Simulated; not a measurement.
# K2Sb: one candidate structure

Aim: relax K2Sb from this start, anti-CaC2 type (I4/mmm, No. 139), and see where it ends.

Computed with an electronic-structure code (DFT PBE, scalar-relativistic, plane waves, PAW, unless a step's input says otherwise).

### Step 1. The starting structure

Symmetry: I4/mmm, No. 139, tetragonal system. Conventional cell: a = 5.065 Å, b = 5.065 Å, c = 8.307 Å, α = 90.00°, β = 90.00°, γ = 90.00°. K (site symmetry 4mm) is surrounded by 1 K at 1.55 Å. Sb (site symmetry 4/mmm) is surrounded by 10 K at 3.38 to 3.66 Å.

Coordinates:

```xyz
3
Lattice="-2.5323 2.5323 4.1533 2.5323 -2.5323 4.1533 2.5323 2.5323 -4.1533" Properties=species:S:1:pos:R:3 pbc="T T T"
K     0.0000    0.0000    4.9258
K     0.0000    0.0000    3.3808
Sb    0.0000    0.0000    0.0000
```

### Step 2. A first look at the start

File input.yaml:

```yaml
crystal:
  lattice:
    - [-2.5323246919, 2.5323246919, 4.153272888]
    - [2.5323246919, -2.5323246919, 4.153272888]
    - [2.5323246919, 2.5323246919, -4.153272888]
  atoms:
    - { symbol: K, position: [0.593, 0.593, 0.0] }
    - { symbol: K, position: [0.407, 0.407, 0.0] }
    - { symbol: Sb, position: [0.0, 0.0, 0.0] }
basis:
  ecutwfc: 420
kpoints:
  mp_grid: { grid: [6, 6, 6] }
hamiltonian:
  xc: pbe
scf:
  occupations: { method: gaussian, width: 0.1 }
  lower_state_search: "off"
output:
  forces: true
  stress: true
  eigenvalues: true
```

Run with:

```
$ dft run input.yaml --threads 1 --pin off --max-ram 2560MiB --backend cpu --events-out ev --progress --plain --runs-dir out
```

What it wrote, cut to the lines that bear on the results:

```text
[...]
SCF converged after 10 iterations
Free energy (F): -9543.380591 eV
[...]
E sigma→0 (E₀):  -9543.372560 eV
Entropy (-TS):   -0.016062 eV (-5.354 meV/atom)
Fermi energy:    4.782920 eV
[...]
--- Forces (eV/Å), atoms counted from 1 ---
  atom   1  K     -0.00000000    -0.00000000    56.24790235
  atom   2  K      0.00000000    -0.00000000   -56.24790235
  atom   3  Sb    -0.00000000     0.00000000    -0.00000000
[...]
--- Stress (GPa, compression-positive) ---
       -3.630503       0.000000       0.000000
        0.000000      -3.630503       0.000000
        0.000000      -0.000000     132.318025
  P = ⅓ Tr σ = 41.6857 GPa (416.857 kbar)
--- Band table (eV; the first three rows and the last of 30) ---
  k-point 0: bands = ["-33.1913", "-23.7493", "-22.8214", "-22.8034", "-22.8034", "-22.7737", "-22.7658", "-15.1085", "-13.0996", "-13.0996", "-7.9444", "-7.9444", "-3.0470", "-1.6339", "5.2910", "5.2910", "5.3852", "6.3223", "7.5243", "8.1607", "8.5399"]
[...]
```

Run time: 7.8 s. Hardware: 1 thread of Arm Neoverse V1, shared host; peak memory 0.37 GiB.

The probe gives pressure 41.7 GPa, largest force 56.25 eV/Å, gap on this mesh none (metal). With stress or forces this large, a rough relaxation on a coarse mesh goes ahead of the careful one.

### Step 3. Rough relaxation on the coarse mesh

Changes to input.yaml since step 2:

```diff
@@ -22 +22,6 @@
   eigenvalues: true
+relax:
+  adjacent_minimum: "off"
+  f_tol: 0.04
+  max_steps: 70
+  cell: { stress_tol: 0.4 }
```

Run with:

```
$ dft run input.yaml --threads 1 --pin off --max-ram 2560MiB --backend cpu --events-out ev --progress --plain --runs-dir out
```

What it wrote:

```text
Warning: RAYON_NUM_THREADS=1 ignored (pool sized by the plan → 1); use --threads N
Engine: dft, aarch64-unknown-linux-gnu
Pseudopotentials: kind: paw
Pseudopotential: K, paw, valence charge 9, recommended cutoff 420 eV (normal), K.paw
Pseudopotential: Sb, paw, valence charge 15, recommended cutoff 420 eV (normal), Sb.paw
Functional definition: PBE
  parameter kappa = 0.804
  parameter beta = 0.06672455060314922
  exchange = pbe_x(kappa = kappa, mu = beta*pi^2/3)
  correlation = pbe_c(beta = beta)
Crystal: 3 atoms, lattice volume = 106.534 Å³
Basis set: ecut = 420 eV, 2097 PW (Γ), exchange–correlation on 80×80×80 points (8 copies of the dense FFT grid, shifted against one another)
Bands: 21, of which v1, the nominal top of the filled ones, is band 17 counted from 1 (16 counted from 0)
Symmetry: 16 space group operations
Space group: I4/mmm (ITA 139), of the structure as read, at distance tolerance 4.7e-5 Å
k-points: 30 of 216
Non-local potential: K, projectors of the file, l = 0: 3, l = 1: 2, l = 2: 2
Non-local potential: Sb, projectors of the file, l = 0: 2, l = 1: 2, l = 2: 2, l = 3: 2
PAW form: soft (Blöchl's): semilocal exchange-correlation on the pseudo side does not see the compensation charge
PAW one-centre angular grid: K, 110 points (default); XC on 64 Gauss nodes
PAW one-centre angular grid: Sb, 590 points (default); XC on 64 Gauss nodes
Initial density: superposition of atomic densities (neutral atoms: chi_scale 0, normalization atom), corrected by the library's trained network
Initial wavefunctions: pseudopotential atomic-orbital guess
Functional: x = pbe(κ = 0.804, μ = 0.2195149727645171), c = pbe(β = 0.06672455060314922)
SCF iter   1: F=—  HF=-9582.813535 eV  |F-HF|=—  |Δ(HF+E_count)|=         —  Δρ=2.40e-1  dr2=1.72e2  ethr=1.77e-3  ⟨swp⟩=10.7  Hψ=4660  notcnv=0
preconditioner: auto → LDOS  [metal: Δε(μ)=0.024 eV  Ē_g=12.493 eV  σ=0.100 eV  W_gap=0.13  n_scr=14 (ndim 8)  ℏωp=17.3 eV  f_vac=0.336  D(μ)=3.06/eV (n_scr^D=14)  β→1.0]
SCF iter   2: F=—  HF=-9546.713707 eV  |F-HF|=—  |Δ(HF+E_count)|=    3.61e1  Δρ=1.40e-1  dr2=2.25e1  ethr=1.77e-3  ⟨swp⟩=10.8  Hψ=4237  notcnv=0  defer=10
preconditioner: auto → none  [insulator: Δε(μ)=0.179 eV  Ē_g=12.383 eV  σ=0.100 eV  W_gap=0.76  n_scr=14 (ndim 8)  ℏωp=15.7 eV  f_vac=0.128  D(μ)=0.75/eV (n_scr^D=0)  ε∞_Penn≈2.6  β→0.5]
SCF iter   3: F=—  HF=-9543.423256 eV  |F-HF|=—  |Δ(HF+E_count)|=    3.29e0  Δρ=4.66e-2  dr2=1.59e0  ethr=1.77e-3  ⟨swp⟩=7.8  Hψ=2550  notcnv=0  defer=10
SCF iter   4: F=—  HF=-9543.345646 eV  |F-HF|=—  |Δ(HF+E_count)|=   7.76e-2  Δρ=1.61e-2  dr2=1.30e-1  ethr=1.77e-3  ⟨swp⟩=5.4  Hψ=1878  notcnv=0  defer=3
SCF iter   5: F=—  HF=-9543.382575 eV  |F-HF|=—  |Δ(HF+E_count)|=   3.69e-2  Δρ=3.93e-3  dr2=1.46e-2  ethr=3.95e-4  ⟨swp⟩=3.0  Hψ=1416  notcnv=0  defer=3
SCF iter   6: F=—  HF=-9543.381816 eV  |F-HF|=—  |Δ(HF+E_count)|=   7.59e-4  Δρ=1.42e-3  dr2=3.90e-3  ethr=4.44e-5  ⟨swp⟩=2.0  Hψ=916  notcnv=0  defer=2
SCF iter   7: F=—  HF=-9543.380634 eV  |F-HF|=—  |Δ(HF+E_count)|=   1.18e-3  Δρ=3.95e-4  dr2=1.88e-4  ethr=1.18e-5  ⟨swp⟩=2.0  Hψ=904  notcnv=0  defer=2
SCF iter   8: F=—  HF=-9543.380596 eV  |F-HF|=—  |Δ(HF+E_count)|=   3.73e-5  Δρ=8.25e-5  dr2=7.68e-6  ethr=5.71e-7  ⟨swp⟩=2.1  Hψ=905  notcnv=0  defer=2
SCF iter   9: F=—  HF=-9543.380591 eV  |F-HF|=—  |Δ(HF+E_count)|=   5.59e-6  Δρ=1.49e-5  dr2=1.49e-7  ethr=2.33e-8  ⟨swp⟩=2.9  Hψ=1155  notcnv=0  defer=2
SCF iter  10: F=-9543.380591 eV  HF=-9543.380591 eV  |F-HF|=1.84e-8  |Δ(HF+E_count)|=   7.99e-8  Δρ=3.41e-6  dr2=2.08e-8  ethr=3.03e-10  ⟨swp⟩=10.7  Hψ=4294  notcnv=0
SCF 1 converged in 10 iterations: F = -9543.380591 eV  dr2 = 2.08e-8
relax step   1: F+E_penalty+E_count = -9543.38059072 eV  Δ(F+E_penalty+E_count) = +0.000e0 eV  max|allowed force component| = 5.625e1 eV/Å  Δτ_max = 0.0000 Å  P = +41.686 GPa  Ω = 106.534 Å³  (10 SCF iters, dr2 threshold 1.00e-7 eV, accepted)
Crystal: 3 atoms, lattice volume = 107.725 Å³
Basis set: ecut = 420 eV, 2107 PW (Γ), exchange–correlation on 80×80×80 points (8 copies of the dense FFT grid, shifted against one another)
Initial density: handed on by an earlier stage of this run
Initial wavefunctions: those handed on with the density
iter 1 solved again at ethr=1.42e-3 eV; its pass at ethr=3.10e-3 eV (dr2=4.67e-1 eV) is discarded
SCF iter   1: F=—  HF=-9556.342565 eV  |F-HF|=—  |Δ(HF+E_count)|=         —  Δρ=2.06e-2  dr2=4.62e-1  ethr=1.42e-3  ⟨swp⟩=1.0  Hψ=4381  notcnv=0
preconditioner: auto → LDOS  [metal: Δε(μ)=0.059 eV  Ē_g=12.619 eV  σ=0.100 eV  W_gap=0.31  n_scr=14 (ndim 8)  ℏωp=14.8 eV  f_vac=0.031  D(μ)=3.80/eV (n_scr^D=26)  β→1.0]
SCF iter   2: F=—  HF=-9556.314027 eV  |F-HF|=—  |Δ(HF+E_count)|=   2.85e-2  Δρ=1.19e-2  dr2=1.83e-1  ethr=1.40e-3  ⟨swp⟩=3.6  Hψ=1428  notcnv=0
SCF iter   3: F=—  HF=-9556.264618 eV  |F-HF|=—  |Δ(HF+E_count)|=   4.94e-2  Δρ=4.12e-3  dr2=2.71e-2  ethr=5.54e-4  ⟨swp⟩=2.2  Hψ=1098  notcnv=0
SCF iter   4: F=—  HF=-9556.260259 eV  |F-HF|=—  |Δ(HF+E_count)|=   4.36e-3  Δρ=1.33e-3  dr2=3.99e-3  ethr=8.21e-5  ⟨swp⟩=2.0  Hψ=916  notcnv=0
SCF iter   5: F=—  HF=-9556.260494 eV  |F-HF|=—  |Δ(HF+E_count)|=   2.35e-4  Δρ=3.81e-4  dr2=2.29e-4  ethr=1.21e-5  ⟨swp⟩=2.3  Hψ=887  notcnv=0
SCF iter   6: F=—  HF=-9556.260479 eV  |F-HF|=—  |Δ(HF+E_count)|=   1.43e-5  Δρ=8.40e-5  dr2=1.11e-5  ethr=6.94e-7  ⟨swp⟩=2.3  Hψ=1004  notcnv=0
SCF iter   7: F=—  HF=-9556.260482 eV  |F-HF|=—  |Δ(HF+E_count)|=   2.52e-6  Δρ=1.79e-5  dr2=4.55e-7  ethr=3.36e-8  ⟨swp⟩=2.3  Hψ=974  notcnv=0
SCF iter   8: F=-9556.260482 eV  HF=-9556.260482 eV  |F-HF|=2.88e-9  |Δ(HF+E_count)|=   2.77e-7  Δρ=4.52e-6  dr2=2.79e-8  ethr=9.09e-10  ⟨swp⟩=6.7  Hψ=2822  notcnv=0
SCF 2 converged in 8 iterations: F = -9556.260482 eV  dr2 = 2.79e-8
relax step   2: F+E_penalty+E_count = -9556.26048222 eV  Δ(F+E_penalty+E_count) = -1.288e1 eV  max|allowed force component| = 1.394e1 eV/Å  Δτ_max = 0.1942 Å  P = +14.354 GPa  Ω = 107.725 Å³  energy of the carried Pulay correction = -1.688e-4 eV  (8 SCF iters, dr2 threshold 3.00e-7 eV, accepted)
Crystal: 3 atoms, lattice volume = 111.961 Å³
Basis set: ecut = 420 eV, 2179 PW (Γ), exchange–correlation on 80×80×80 points (8 copies of the dense FFT grid, shifted against one another)
iter 1 solved again at ethr=1.71e-4 eV; its pass at ethr=3.10e-3 eV (dr2=5.64e-2 eV) is discarded
SCF iter   1: F=—  HF=-9558.261178 eV  |F-HF|=—  |Δ(HF+E_count)|=         —  Δρ=6.45e-3  dr2=5.60e-2  ethr=1.71e-4  ⟨swp⟩=1.1  Hψ=4322  notcnv=0
preconditioner: auto → LDOS  [metal: Δε(μ)=0.010 eV  Ē_g=6.234 eV  σ=0.100 eV  W_gap=0.06  n_scr=14 (ndim 8)  ℏωp=9.3 eV  f_vac=0.031  D(μ)=4.06/eV (n_scr^D=34)  β→1.0]
SCF iter   2: F=—  HF=-9558.254322 eV  |F-HF|=—  |Δ(HF+E_count)|=   6.86e-3  Δρ=5.43e-3  dr2=3.79e-2  ethr=1.70e-4  ⟨swp⟩=2.3  Hψ=1269  notcnv=0
SCF iter   3: F=—  HF=-9558.241638 eV  |F-HF|=—  |Δ(HF+E_count)|=   1.27e-2  Δρ=8.55e-4  dr2=1.37e-3  ethr=1.15e-4  ⟨swp⟩=2.0  Hψ=924  notcnv=0
SCF iter   4: F=—  HF=-9558.241571 eV  |F-HF|=—  |Δ(HF+E_count)|=   6.74e-5  Δρ=3.34e-4  dr2=2.26e-4  ethr=4.15e-6  ⟨swp⟩=2.0  Hψ=906  notcnv=0
SCF iter   5: F=—  HF=-9558.241542 eV  |F-HF|=—  |Δ(HF+E_count)|=   2.92e-5  Δρ=8.63e-5  dr2=1.10e-5  ethr=6.85e-7  ⟨swp⟩=2.2  Hψ=958  notcnv=0
SCF iter   6: F=—  HF=-9558.241548 eV  |F-HF|=—  |Δ(HF+E_count)|=   6.07e-6  Δρ=1.59e-5  dr2=4.02e-7  ethr=3.32e-8  ⟨swp⟩=2.1  Hψ=951  notcnv=0
SCF iter   7: F=-9558.241548 eV  HF=-9558.241548 eV  |F-HF|=3.82e-9  |Δ(HF+E_count)|=   1.87e-7  Δρ=4.64e-6  dr2=1.92e-8  ethr=9.09e-10  ⟨swp⟩=7.5  Hψ=2929  notcnv=0
SCF 3 converged in 7 iterations: F = -9558.241548 eV  dr2 = 1.92e-8
relax step   3: F+E_penalty+E_count = -9558.24154811 eV  Δ(F+E_penalty+E_count) = -1.981e0 eV  max|allowed force component| = 7.784e0 eV/Å  Δτ_max = 0.0356 Å  P = +8.060 GPa  Ω = 111.961 Å³  energy of the carried Pulay correction = -7.545e-4 eV  (7 SCF iters, dr2 threshold 3.00e-7 eV, accepted)
[... from here on, the SCF cycles and remarks between the steps are left out ...]
relax step   4: F+E_penalty+E_count = -9559.61566325 eV  Δ(F+E_penalty+E_count) = -1.374e0 eV  max|allowed force component| = 3.504e0 eV/Å  Δτ_max = 0.0606 Å  P = +3.802 GPa  Ω = 114.695 Å³  energy of the carried Pulay correction = -1.121e-3 eV  (7 SCF iters, dr2 threshold 3.00e-7 eV, accepted)
relax step   5: F+E_penalty+E_count = -9560.25891430 eV  Δ(F+E_penalty+E_count) = -6.433e-1 eV  max|allowed force component| = 1.711e0 eV/Å  Δτ_max = 0.0526 Å  P = +1.834 GPa  Ω = 116.038 Å³  energy of the carried Pulay correction = -1.297e-3 eV  (7 SCF iters, dr2 threshold 3.00e-7 eV, accepted)
relax step   6: F+E_penalty+E_count = -9560.60442593 eV  Δ(F+E_penalty+E_count) = -3.455e-1 eV  max|allowed force component| = 8.404e-1 eV/Å  Δτ_max = 0.0555 Å  P = +0.796 GPa  Ω = 116.198 Å³  energy of the carried Pulay correction = -1.318e-3 eV  (6 SCF iters, dr2 threshold 3.00e-7 eV, accepted)
relax step   7: F+E_penalty+E_count = -9560.76267751 eV  Δ(F+E_penalty+E_count) = -1.583e-1 eV  max|allowed force component| = 3.679e-1 eV/Å  Δτ_max = 0.0589 Å  P = +0.184 GPa  Ω = 115.184 Å³  energy of the carried Pulay correction = -1.185e-3 eV  (6 SCF iters, dr2 threshold 3.00e-7 eV, accepted)
relax step   8: F+E_penalty+E_count = -9560.79714459 eV  Δ(F+E_penalty+E_count) = -3.447e-2 eV  max|allowed force component| = 1.086e-1 eV/Å  Δτ_max = 0.0516 Å  P = +0.114 GPa  Ω = 113.720 Å³  energy of the carried Pulay correction = -9.911e-4 eV  (6 SCF iters, dr2 threshold 3.00e-7 eV, accepted)
relax step   9: F+E_penalty+E_count = -9560.80032695 eV  Δ(F+E_penalty+E_count) = -3.182e-3 eV  max|allowed force component| = 2.052e-2 eV/Å  Δτ_max = 0.0198 Å  P = +0.093 GPa  Ω = 113.644 Å³  energy of the carried Pulay correction = -9.810e-4 eV  (5 SCF iters, dr2 threshold 3.00e-7 eV, accepted)
relax step  10: F+E_penalty+E_count = -9560.85937138 eV  Δ(F+E_penalty+E_count) = -5.904e-2 eV  max|allowed force component| = 2.382e-2 eV/Å  Δτ_max = 0.0000 Å  P = +0.824 GPa  Ω = 113.644 Å³  stress off target by 2.05e0 GPa  SCF on the basis re-selected at this cell (its energy is not comparable with the rows above)  (7 SCF iters)
relax step  11: F+E_penalty+E_count = -9560.89259049 eV  Δ(F+E_penalty+E_count) = -3.322e-2 eV  max|allowed force component| = 3.453e-2 eV/Å  Δτ_max = 0.0009 Å  P = +0.035 GPa  Ω = 118.664 Å³  energy of the carried Pulay correction = -3.084e-4 eV  (7 SCF iters, dr2 threshold 3.00e-7 eV, accepted)
relax step  12: F+E_penalty+E_count = -9560.89734979 eV  Δ(F+E_penalty+E_count) = -4.759e-3 eV  max|allowed force component| = 2.028e-2 eV/Å  Δτ_max = 0.0119 Å  P = +0.019 GPa  Ω = 118.659 Å³  energy of the carried Pulay correction = -3.063e-4 eV  (5 SCF iters, dr2 threshold 3.00e-7 eV, accepted)
iter 1 solved again at ethr=5.11e-7 eV; its pass at ethr=3.10e-3 eV (dr2=1.68e-4 eV) is discarded
SCF iter   1: F=—  HF=-9560.897620 eV  |F-HF|=—  |Δ(HF+E_count)|=         —  Δρ=2.91e-5  dr2=3.69e-7  ethr=5.11e-7  ⟨swp⟩=3.0  Hψ=5008  notcnv=0
preconditioner: auto → LDOS  [metal: Δε(μ)=0.054 eV  Ē_g=13.353 eV  σ=0.100 eV  W_gap=0.29  n_scr=22 (ndim 8)  ℏωp=14.9 eV  f_vac=0.033  D(μ)=3.97/eV (n_scr^D=32)  β→1.0]
SCF iter   2: F=—  HF=-9560.897575 eV  |F-HF|=—  |Δ(HF+E_count)|=   4.47e-5  Δρ=1.06e-5  dr2=1.25e-7  ethr=1.12e-9  ⟨swp⟩=2.2  Hψ=1129  notcnv=0
SCF iter   3: F=—  HF=-9560.897575 eV  |F-HF|=—  |Δ(HF+E_count)|=   3.87e-8  Δρ=3.76e-6  dr2=2.36e-8  ethr=3.80e-10  ⟨swp⟩=3.0  Hψ=1202  notcnv=0
SCF iter   4: F=—  HF=-9560.897575 eV  |F-HF|=—  |Δ(HF+E_count)|=   1.35e-9  Δρ=1.46e-6  dr2=3.28e-9  ethr=7.14e-11  ⟨swp⟩=2.0  Hψ=911  notcnv=0
SCF iter   5: F=-9560.897575 eV  HF=-9560.897575 eV  |F-HF|=3.42e-10  |Δ(HF+E_count)|=   2.11e-9  Δρ=5.00e-7  dr2=6.25e-10  ethr=5.82e-12  ⟨swp⟩=5.6  Hψ=2541  notcnv=0
SCF 13 converged in 5 iterations: F = -9560.897575 eV  dr2 = 6.25e-10
relax step  13: F+E_penalty+E_count = -9560.89757532 eV  Δ(F+E_penalty+E_count) = -2.255e-4 eV  max|allowed force component| = 2.015e-2 eV/Å  Δτ_max = 0.0000 Å  P = +0.016 GPa  Ω = 118.659 Å³  stress off target by 1.36e-1 GPa  SCF on the basis re-selected at this cell (its energy is not comparable with the rows above)  (5 SCF iters)
basis re-selected at this cell: Δ(F+E_penalty+E_count) = -2.255e-4 eV, ΔP = -0.003 GPa vs the last step (what re-selecting the basis moved, of the pressure what is left beyond the Pulay correction that the steps carried, after the strain that the cell walked since its last selection, with what the two solves' SCF thresholds leave and, on support functions, any second-order correction that the steps lacked; it is no measure of the basis error at this ecutwfc). This SCF's stress stands 1.36e-1 GPa from its target on what of the cell is left free (relax.cell.stress_tol is 4.00e-1 GPa) and its largest allowed force component is 2.02e-2 eV/Å (relax.f_tol is 4.00e-2 eV/Å): within both
SCF converged after 5 iterations
Free energy (F): -9560.897575 eV
Harris-Foulkes:  -9560.897575 eV  (|F-HF|=3.42e-10)
Internal energy: -9560.877719 eV  (E = F + TS)
E sigma→0 (E₀):  -9560.887647 eV
Entropy (-TS):   -0.019857 eV (-6.619 meV/atom)
Fermi energy:    4.528169 eV
--- Per-component energies (eV) ---
  E_band       = -440.756741
  E_kinetic    = 714.074535
  E_local      = -3112.479108  (includes V_loc(G=0)·N_el)
  E_nonlocal   = 387.900615
  E_hartree    = 1273.856463
  E_xc         = -407.766975
  E_vxc        = -424.712657  (∫ρ·V_xc dr)
  E_paw        = -6139.546940  (= ΣΔE_a)
  E_vpaw       = -553.251951  (= ΣTr[D̂ρ^β])
  E_aug_tail   = -0.000008  (compensation charges beyond the density's cutoff)
  E_ewald      = -2276.916301
  E_smearing   = -0.019857  (= −TS)
  E_closure    = 0.000000  (closes the sum)
  Σ components = -9560.897575   (vs F -9560.897575, Δ=0.00e0)
--- Forces (eV/Å), atoms counted from 1 ---
  atom   1  K     -0.00000000    -0.00000000    -0.02015225
  atom   2  K      0.00000000    -0.00000000     0.02015225
  atom   3  Sb    -0.00000000     0.00000000    -0.00000000
  max |Σ_I F_I| component: 2.43e-17 eV/Å
--- Stress (GPa, compression-positive) ---
       -0.043814       0.000000       0.000000
        0.000000      -0.043814      -0.000000
       -0.000000       0.000000       0.135720
  P = ⅓ Tr σ = 0.0160 GPa (0.160 kbar)
--- Band table (eV; the first three rows and the last of 30) ---
  k-point 0: bands = ["-26.2720", "-26.2122", "-23.1823", "-23.1736", "-23.0860", "-23.0860", "-23.0537", "-9.9604", "-9.7676", "-9.7676", "-9.6842", "-9.6842", "-9.5940", "-3.4388", "3.7249", "5.0270", "5.0270", "5.6158", "8.0682", "8.3995", "8.9811"]
  k-point 1: bands = ["-26.2673", "-26.2153", "-23.1825", "-23.1729", "-23.0861", "-23.0860", "-23.0535", "-9.9551", "-9.7839", "-9.7577", "-9.7277", "-9.6890", "-9.5872", "-3.2883", "3.9147", "4.1077", "4.4251", "6.5285", "7.8120", "9.0698", "9.3239"]
  k-point 2: bands = ["-26.2577", "-26.2214", "-23.1827", "-23.1717", "-23.0863", "-23.0862", "-23.0531", "-9.9384", "-9.8163", "-9.8130", "-9.7141", "-9.6989", "-9.5955", "-3.0240", "3.5488", "3.6834", "4.1095", "7.0453", "7.5363", "8.6595", "8.7788"]
  k-point 29: bands = ["-26.2435", "-26.2410", "-23.1823", "-23.1736", "-23.0860", "-23.0860", "-23.0536", "-9.8896", "-9.8054", "-9.8054", "-9.6838", "-9.6460", "-9.6460", "-3.3078", "2.7411", "5.1119", "5.1119", "7.1439", "7.9388", "8.8371", "9.0252"]
--- Relaxed structure (11 steps of the walk, 11 accepted, 2 SCFs on fresh bases) ---
  F+E_penalty+E_count = -9560.89757532 eV   max|allowed force component| = 2.015e-2 eV/Å   (the final SCF, on the basis selected at the relaxed cell)
  cell:  # Å, volume = 118.6591 Å³
    - [-2.3116812514169354, 2.3116812514169354, 5.551176030576201]
    - [2.3116812514169354, -2.3116812514169354, 5.551176030576201]
    - [2.3116812514169354, 2.3116812514169354, -5.551176030576201]
  atoms:
    - { symbol: K, position: [0.6553314070534731, 0.6553314070534731, 1.351766950188146e-34] }
    - { symbol: K, position: [0.34466859294652685, 0.34466859294652685, 5.467817188716152e-35] }
    - { symbol: Sb, position: [2.018768577614968e-18, 2.018768577614968e-18, -1.123725063208824e-34] }
```

Wall time 67 s (1 thread of Arm Neoverse V1, shared host); peak memory 0.43 GiB.

The steps of the relaxation:

| step | E - E(step 1) (eV/cell) | largest force component (eV/Å) | pressure (GPa) | volume (Å³) |
| --- | --- | --- | --- | --- |
| 1 | 0.0000 | 56.2479 | 41.69 | 106.53 |
| 2 | -12.8799 | 13.9445 | 14.35 | 107.72 |
| 3 | -14.8610 | 7.7844 | 8.06 | 111.96 |
| 4 | -16.2351 | 3.5043 | 3.80 | 114.69 |
| 5 | -16.8783 | 1.7108 | 1.83 | 116.04 |
| 6 | -17.2238 | 0.8404 | 0.80 | 116.20 |
| 7 | -17.3821 | 0.3679 | 0.18 | 115.18 |
| 8 | -17.4166 | 0.1086 | 0.11 | 113.72 |
| 9 | -17.4197 | 0.0205 | 0.09 | 113.64 |
| 10 | -17.4788 | 0.0238 | 0.82 | 113.64 |
| 11 | -17.5120 | 0.0345 | 0.04 | 118.66 |
| 12 | -17.5168 | 0.0203 | 0.02 | 118.66 |
| 13 | -17.5170 | 0.0202 | 0.02 | 118.66 |

Step 1 is the start. Steps 10, 13 each repeat the geometry before them on a plane-wave basis chosen anew, so the energy can jump there without any move.

Lengths and angles in the start's conventional setting:

|  | before | after | change |
| --- | --- | --- | --- |
| a (Å) | 5.065 | 4.623 | -8.7 % |
| b (Å) | 5.065 | 4.623 | -8.7 % |
| c (Å) | 8.307 | 11.102 | +33.7 % |
| volume (Å³/atom) | 35.51 | 39.55 | +11.4 % |
| shortest distance (Å) | 1.545 | 3.449 | +123.2 % |
| space group (0.01 Å) | I4/mmm | I4/mmm | same |

Forces and stress were held to the start's 16 operations: a distortion of lower symmetry was not tested.

(Continued in part 2 of 3.)
